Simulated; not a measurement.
# CO on a two-dimensional sheet of PtS₂ of the 1H type: a probe moved over the surface at fixed height

Program: an electronic-structure code. Level of theory: DFT PBE+D3(BJ), scalar-relativistic, plane waves, PAW. These are calculated values, not measurements.

## 1. The structure to begin with

It takes space group P-6m2 (No. 187, hexagonal). Conventional cell: a = 3.428 Å, b = 3.428 Å, c = 32.000 Å, α = 90.00°, β = 90.00°, γ = 120.00°. Around Pt (site symmetry -6m2) lie 6 S at 2.43 Å. Around S (site symmetry 3m) lie 3 Pt at 2.43 Å.

Structure file:

```xyz
3
Lattice="3.4283 0.0000 0.0000 -1.7141 2.9690 0.0000 0.0000 0.0000 32.0000" Properties=species:S:1:pos:R:3 pbc="T T T"
Pt    0.0000    0.0000   16.0000
S     0.0000    1.9793   17.4175
S     0.0000    1.9793   14.5825
```

This sheet was relaxed beforehand with the same method; its gap on the mesh is none (metal).

## 2. Plan of the scan

Atoms count from 1 in the order of the input.

CO (O end down) is moved over the surface cell at a fixed height above a rigid substrate; the origin of the map has the adsorbate above S5; the height is held at 3.20 Å.

- position of O13 along the first surface vector, from above S5: 6 values from 0.000 to 0.833, periodic
- position of O13 along the second surface vector, from above S5: 6 values from 0.000 to 0.833, periodic

Nothing else is relaxed. Points are written as (first, second).

The two vectors of the plane (Å): (3.428, 0.000, 0.000); (-1.714, 2.969, 0.000).

## 3. The run at (0/6, 0/6) of the map's two axes

The cell repeats along c, and a dipole correction in the vacuum removes the field between the copies.

Contents of input.yaml:

```yaml
crystal:
  lattice:
    - [6.8565724953, -1.0e-10, 0.0]
    - [-3.4282862476, 5.9379659639, 0.0]
    - [0.0, 0.0, 21.1850140675]
  atoms:
    - { symbol: Pt, position: [0.0, 0.0, 0.2557235514] }
    - { symbol: Pt, position: [0.0, 0.5, 0.2557235514] }
    - { symbol: Pt, position: [0.5, 0.0, 0.2557235514] }
    - { symbol: Pt, position: [0.5, 0.5, 0.2557235514] }
    - { symbol: S, position: [0.1666666667, 0.3333333333, 0.3226343889] }
    - { symbol: S, position: [0.1666666667, 0.8333333333, 0.3226343889] }
    - { symbol: S, position: [0.6666666667, 0.3333333333, 0.3226343889] }
    - { symbol: S, position: [0.6666666667, 0.8333333333, 0.3226343889] }
    - { symbol: S, position: [0.1666666667, 0.3333333333, 0.1888127139] }
    - { symbol: S, position: [0.1666666667, 0.8333333333, 0.1888127139] }
    - { symbol: S, position: [0.6666666667, 0.3333333333, 0.1888127139] }
    - { symbol: S, position: [0.6666666667, 0.8333333333, 0.1888127139] }
    - { symbol: O, position: [0.1666666667, 0.3333333333, 0.47368456] }
    - { symbol: C, position: [0.1666666667, 0.3333333333, 0.5279682153] }
basis:
  ecutwfc: 420
kpoints:
  mp_grid: { grid: [6, 6, 1] }
hamiltonian:
  xc: pbe
  dispersion: d3bj
scf:
  occupations: { method: gaussian, width: 0.1 }
output:
  forces: true
  eigenvalues: true
efield:
  axis: 3
  dipole_correction: true
  ramp_width: 0.04
```

Launch:

```
$ dft run input.yaml --threads 1 --pin off --max-ram 3072MiB --backend cpu --events-out ev --progress --plain --runs-dir out
```

**Question.** How long does this run take on 1 thread of Arm Neoverse V2, shared host, and how much memory does it need?

About 58 s, with a peak of 1 GiB.
